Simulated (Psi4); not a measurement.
# MP2/cc-pVDZ (density fitting with def2-universal-jkfit, density fitting for correlation, sweep point 3) run of CH4AlClO (SMILES C[O][AlH][Cl]), part 2 of 2

Psi4 1.11. Earlier steps stand in the parts before.

**3. The doublet cation at the same level**

The input, job.inp:

```
memory 1600 mb

molecule m {
  1 2
  C      0.132200     1.250600     0.263000
  O      0.645300     0.052000    -0.246000
  Al     0.103400    -1.519700    -0.426600
  Cl    -1.829000    -2.007800     0.224400
  H      0.118400     2.012400    -0.522500
  H     -0.886500     1.136200     0.650000
  H      0.770200     1.612600     1.075000
  H      1.038000    -2.593300    -1.072900
  units angstrom
  symmetry c1
}

set globals {
  basis cc-pVDZ
  reference uhf
  puream true
  scf_type df
  num_frozen_docc 12
  df_basis_scf def2-universal-jkfit
  maxiter 100
  soscf true
  soscf_start_convergence 0.001
}

result, w = energy('mp2', return_wfn=True)
```

Run with:

```bash
$ psi4 -n 1 job.inp job.out
```

job.out:

```text
Psi4 1.11 release

   => Loading Basis Set <=

    Name: CC-PVDZ
    Role: ORBITAL
    Keyword: BASIS

         ---------------------------------------------------------
                                   SCF
                              UHF Reference
                        1 Threads,   1525 MiB Core
         ---------------------------------------------------------

  ==> Geometry <==

    Molecular point group: c1
    Full point group: C1

    Geometry (in Angstrom), charge = 1, multiplicity = 2:

       Center              X                  Y                   Z               Mass
    ------------   -----------------  -----------------  -----------------  -----------------
         C            0.645221115826     2.242235164081     0.308877892942    12.000000000000
         O            1.158321115826     1.043635164081    -0.200122107058    15.994914619570
         AL           0.616421115826    -0.528064835919    -0.380722107058    26.981538530000
         CL          -1.315978884174    -1.016164835919     0.270277892942    34.968852682000
         H            0.631421115826     3.004035164081    -0.476622107058     1.007825032230
         H           -0.373478884174     2.127835164081     0.695877892942     1.007825032230
         H            1.283221115826     2.604235164081     1.120877892942     1.007825032230
         H            1.551021115826    -1.601664835919    -1.027022107058     1.007825032230

  Running in c1 symmetry.

  Rotational constants: A =      0.30895  B =      0.08236  C =      0.06583 [cm^-1]
  Rotational constants: A =   9262.11632  B =   2469.22418  C =   1973.56601 [MHz]
  Nuclear repulsion =  196.040773346777712

  Charge       = 1
  Multiplicity = 2
  Electrons    = 47
  Nalpha       = 24
  Nbeta        = 23

  ==> Algorithm <==

  SCF Algorithm Type is DF.
  DIIS enabled.
  MOM disabled.
  Fractional occupation disabled.
  Guess Type is SAD.
  Energy threshold   = 1.00e-08
  Density threshold  = 1.00e-08
  Integral threshold = 1.00e-12

  ==> Primary Basis <==

  Basis Set: CC-PVDZ
    Blend: CC-PVDZ
    Number of shells: 40
    Number of basis functions: 84
    Number of Cartesian functions: 88
    Spherical Harmonics?: true
    Max angular momentum: 2

   => Loading Basis Set <=

    Name: DEF2-UNIVERSAL-JKFIT
    Role: JKFIT
    Keyword: DF_BASIS_SCF

  ==> Integral Setup <==

  DFHelper Memory: AOs need 0.028 GiB; user supplied 1.118 GiB.
  SCF_SUBTYPE=INCORE selected. In-core MEM_DF algorithm will be used.
  Using in-core AOs.

  ==> MemDFJK: Density-Fitted J/K Matrices <==

    J tasked:                   Yes
    K tasked:                   Yes
    wK tasked:                   No
    Memory [MiB]:              1144
    Algorithm:                 Core
    Schwarz Cutoff:           1E-12
    Mask sparsity (%):       0.1701
    Fitting Condition:        1E-10

   => Auxiliary Basis Set <=

  Basis Set: DEF2-UNIVERSAL-JKFIT
    Blend: DEF2-UNIVERSAL-JKFIT
    Number of shells: 150
    Number of basis functions: 480
    Number of Cartesian functions: 572
    Spherical Harmonics?: true
    Max angular momentum: 4

  Minimum eigenvalue in the overlap matrix is 1.5507752185E-02.
  Reciprocal condition number of the overlap matrix is 3.1099708176E-03.
    Using symmetric orthogonalization.

  ==> Pre-Iterations <==

  SCF Guess: Superposition of Atomic Densities via on-the-fly atomic UHF (no occupation information).

   -------------------------
    Irrep   Nso     Nmo
   -------------------------
     A         84      84
   -------------------------
    Total      84      84
   -------------------------

  ==> Iterations <==

                           Total Energy        Delta E     RMS |[F,P]|

   @DF-UHF iter SAD:  -815.62734765160008   -8.15627e+02   0.00000e+00
   @DF-UHF iter   1:  -816.04593653076313   -4.18589e-01   5.33112e-03 ADIIS/DIIS
   @DF-UHF iter   2:  -816.13020459226209   -8.42681e-02   3.79401e-03 ADIIS/DIIS
   @DF-UHF iter   3:  -816.17150062525570   -4.12960e-02   6.89998e-04 ADIIS/DIIS
   @DF-UHF iter   4:  -816.17553619345142   -4.03557e-03   2.48727e-04 SOSCF, nmicro=5
   @DF-UHF iter   5:  -816.12038418004317    5.51520e-02   2.02340e-03 SOSCF, nmicro=5
   @DF-UHF iter   6:  -816.16678527584895   -4.64011e-02   7.76797e-04 ADIIS/DIIS
   @DF-UHF iter   7:  -816.17435291829156   -7.56764e-03   2.97880e-04 SOSCF, nmicro=5
   @DF-UHF iter   8:  -816.17594150908724   -1.58859e-03   4.04464e-04 SOSCF, nmicro=5
   @DF-UHF iter   9:  -815.94237526865936    2.33566e-01   5.71639e-03 SOSCF, nmicro=5
[... 63 lines of further cycles ...]
   @DF-UHF iter  73:  -816.19309513492612   -9.52696e-11   6.25840e-08 SOSCF, nmicro=5
   @DF-UHF iter  74:  -816.19309513497717   -5.10454e-11   4.00414e-08 SOSCF, nmicro=5
   @DF-UHF iter  75:  -816.19309513501025   -3.30829e-11   3.94426e-08 SOSCF, nmicro=5
   @DF-UHF iter  76:  -816.19309513503185   -2.16005e-11   2.57734e-08 SOSCF, nmicro=5
   @DF-UHF iter  77:  -816.19309513504584   -1.39835e-11   2.55491e-08 SOSCF, nmicro=5
   @DF-UHF iter  78:  -816.19309513505607   -1.02318e-11   1.68144e-08 SOSCF, nmicro=5
   @DF-UHF iter  79:  -816.19309513506164   -5.57066e-12   1.67281e-08 SOSCF, nmicro=5
   @DF-UHF iter  80:  -816.19309513506619   -4.54747e-12   1.10590e-08 SOSCF, nmicro=5
   @DF-UHF iter  81:  -816.19309513506801   -1.81899e-12   1.10291e-08 SOSCF, nmicro=5
   @DF-UHF iter  82:  -816.19309513506994   -1.93268e-12   7.31114e-09 SOSCF, nmicro=conv
  Energy and wave function converged.

  ==> Post-Iterations <==

   @Spin Contamination Metric:   8.303416002E-03
   @S^2 Expected:                7.500000000E-01
   @S^2 Observed:                7.583034160E-01
   @S   Expected:                5.000000000E-01
   @S   Observed:                5.000000000E-01

    Orbital Energies [Eh]
    ---------------------

    Alpha Occupied:

       1A   -105.212617     2A    -58.743802     3A    -20.731779
       4A    -11.433935     5A    -10.940183     6A     -8.425234
       7A     -8.401175     8A     -8.399144     9A     -5.159355
      10A     -3.474690    11A     -3.473149    12A     -3.471085
      13A     -1.516071    14A     -1.480211    15A     -1.078521
      16A     -0.901224    17A     -0.897304    18A     -0.824903
      19A     -0.817711    20A     -0.779167    21A     -0.778701
      22A     -0.681573    23A     -0.630286    24A     -0.614708

    Alpha Virtual:

      25A     -0.118250    26A     -0.097774    27A     -0.033820
      28A      0.019828    29A      0.058789    30A      0.095660
      31A      0.125331    32A      0.131541    33A      0.145941
      34A      0.149694    35A      0.190356    36A      0.209000
      37A      0.222506    38A      0.258525    39A      0.270879
      40A      0.297571    41A      0.456440    42A      0.487006
      43A      0.516733    44A      0.516943    45A      0.521478
      46A      0.586491    47A      0.602572    48A      0.651090
      49A      0.657037    50A      0.685636    51A      0.717625
      52A      0.723288    53A      0.745546    54A      0.785096
      55A      0.797287    56A      0.916104    57A      1.010782
      58A      1.063313    59A      1.127695    60A      1.162937
      61A      1.321396    62A      1.355322    63A      1.487232
      64A      1.519553    65A      1.531862    66A      1.643204
      67A      1.728457    68A      1.733906    69A      1.781945
      70A      1.794435    71A      1.895691    72A      1.907105
      73A      2.077358    74A      2.196085    75A      2.202706
      76A      2.245061    77A      2.577482    78A      2.591766
      79A      2.644925    80A      2.898717    81A      2.920552
      82A      3.181502    83A      3.234181    84A      3.408810

    Beta Occupied:

       1A   -105.200858     2A    -58.744179     3A    -20.730855
       4A    -11.433975     5A    -10.928114     6A     -8.394833
       7A     -8.392687     8A     -8.374934     9A     -5.160033
      10A     -3.475285    11A     -3.473489    12A     -3.471835
      13A     -1.512870    14A     -1.363520    15A     -1.077944
      16A     -0.880359    17A     -0.812889    18A     -0.799625
      19A     -0.778697    20A     -0.777773    21A     -0.670413
      22A     -0.626897    23A     -0.613943

    Beta Virtual:

      24A     -0.350597    25A     -0.118921    26A     -0.089711
      27A     -0.021070    28A      0.031628    29A      0.062472
      30A      0.102117    31A      0.124827    32A      0.133169
      33A      0.149377    34A      0.158522    35A      0.191786
      36A      0.210440    37A      0.228751    38A      0.270450
      39A      0.273292    40A      0.305508    41A      0.473637
      42A      0.494881    43A      0.519798    44A      0.528430
      45A      0.589734    46A      0.632463    47A      0.663324
      48A      0.686106    49A      0.692978    50A      0.707196
      51A      0.723907    52A      0.753105    53A      0.762745
      54A      0.792875    55A      0.803297    56A      0.929779
      57A      1.011079    58A      1.065174    59A      1.132307
      60A      1.188358    61A      1.327519    62A      1.355954
      63A      1.493055    64A      1.522179    65A      1.531879
      66A      1.646467    67A      1.728525    68A      1.734059
      69A      1.781952    70A      1.795099    71A      1.900455
      72A      1.907970    73A      2.077896    74A      2.196237
      75A      2.202934    76A      2.245689    77A      2.577745
      78A      2.591861    79A      2.644991    80A      2.900468
      81A      2.922366    82A      3.181948    83A      3.235873
      84A      3.409749

    Final Occupation by Irrep:
              A
    DOCC [    23 ]
    SOCC [     1 ]
    NA   [    24 ]
    NB   [    23 ]

  @DF-UHF Final Energy:  -816.19309513506994

   => Energetics <=

    Nuclear Repulsion Energy =            196.0407733467777120
    One-Electron Energy =               -1507.9052004528243742
    Two-Electron Energy =                 495.6713319709767234
    Total Energy =                       -816.1930951350698251

  UHF NO Occupations:
  HONO-2 :   22  A 1.9991736
  HONO-1 :   23  A 1.9969600
  HONO-0 :   24  A 1.0000000
  LUNO+0 :   25  A 0.0030400
  LUNO+1 :   26  A 0.0008264
  LUNO+2 :   27  A 0.0001323
  LUNO+3 :   28  A 0.0001076

Computation Completed

Properties will be evaluated at   0.000000,   0.000000,   0.000000 [a0]

Properties computed using the SCF density matrix

 Multipole Moments:

 ------------------------------------------------------------------------------------
     Multipole            Electronic (a.u.)      Nuclear  (a.u.)        Total (a.u.)
 ------------------------------------------------------------------------------------

 L = 1.  Multiply by 2.5417464519 to convert [e a0] to [Debye]
 Dipole X            :         -4.7452037            3.5374040           -1.2077998
 Dipole Y            :         -8.2235238            7.1758341           -1.0476897
 Dipole Z            :         -0.1794629            0.3982387            0.2187758
 Magnitude           :                                                    1.6137834

 ------------------------------------------------------------------------------------

	total time  =         12 seconds =       0.20 minutes

  //>>>>>>>>>>>>>>>>>>>>>>>>>>>>>>>>>>>//
  //               DFMP2               //
  //<<<<<<<<<<<<<<<<<<<<<<<<<<<<<<<<<<<//

   => Loading Basis Set <=

    Name: (CC-PVDZ AUX)
    Role: RIFIT
    Keyword: DF_BASIS_MP2

	 --------------------------------------------------------
	                          DF-MP2
	      2nd-Order Density-Fitted Moller-Plesset Theory
	              UMP2 Wavefunction,   1 Threads

	 --------------------------------------------------------

	 --------------------------------------------------------
	                 NBF =    84, NAUX =   320
	 --------------------------------------------------------
	   CLASS    FOCC     OCC    AOCC    AVIR     VIR    FVIR
	   ALPHA      12      24      12      60      60       0
	    BETA      12      23      11      61      61       0
	 --------------------------------------------------------

	-----------------------------------------------------------
	 ==================> DF-MP2 Energies <====================
	-----------------------------------------------------------
	 Reference Energy          =    -816.1930951350699388 [Eh]
	 Singles Energy            =      -0.0000000000000000 [Eh]
	 Same-Spin Energy          =      -0.1186099561092750 [Eh]
	 Opposite-Spin Energy      =      -0.3765927843741838 [Eh]
	 Correlation Energy        =      -0.4952027404834587 [Eh]
	 Total Energy              =    -816.6882978755534168 [Eh]
	-----------------------------------------------------------
	 ================> DF-SCS-MP2 Energies <==================
	-----------------------------------------------------------
	 SCS Same-Spin Scale       =       0.3333333333333333 [-]
	 SCS Opposite-Spin Scale   =       1.2000000000000000 [-]
	 SCS Same-Spin Energy      =      -0.0395366520364250 [Eh]
	 SCS Opposite-Spin Energy  =      -0.4519113412490205 [Eh]
	 SCS Correlation Energy    =      -0.4914479932854455 [Eh]
	 SCS Total Energy          =    -816.6845431283553580 [Eh]
	-----------------------------------------------------------

	total time  =          0 seconds =       0.00 minutes

    Psi4 run time: 0:00:11.89
```

It took 13 s on 1 thread of Intel Xeon 6975P-C (Granite Rapids), shared host; peak memory 0.29 GiB.

**4. Summary of results**

The summary covers parts 1 to 2.

At MP2/cc-pVDZ (density fitting with def2-universal-jkfit, density fitting for correlation, sweep point 3), 12 core orbitals frozen:

| quantity | value |
| --- | --- |
| singlet CH4AlClO: total energy | -817.11742 Eh |
| singlet CH4AlClO: HOMO energy (Hartree–Fock orbitals) | -12.20 eV |
| singlet CH4AlClO: LUMO energy (Hartree–Fock orbitals) | 2.02 eV |
| singlet CH4AlClO: HOMO–LUMO gap (Hartree–Fock orbitals) | 14.22 eV |
| singlet CH4AlClO: correlation energy (12 core orbitals frozen) | -522.0 mEh |
| doublet cation: total energy | -816.68830 Eh |
| doublet cation: HOMO energy (Hartree–Fock orbitals) (highest over α and β) | -16.71 eV |
| doublet cation: LUMO energy (Hartree–Fock orbitals) (lowest over α and β) | -9.54 eV |
| doublet cation: correlation energy (12 core orbitals frozen) | -495.2 mEh |
| doublet cation: ⟨S²⟩ of the reference determinant | 0.758 |
| vertical ionisation energy (to the doublet cation) | 11.677 eV |

**Reading.** The vertical ionisation energy comes to 11.68 eV (269 kcal/mol).
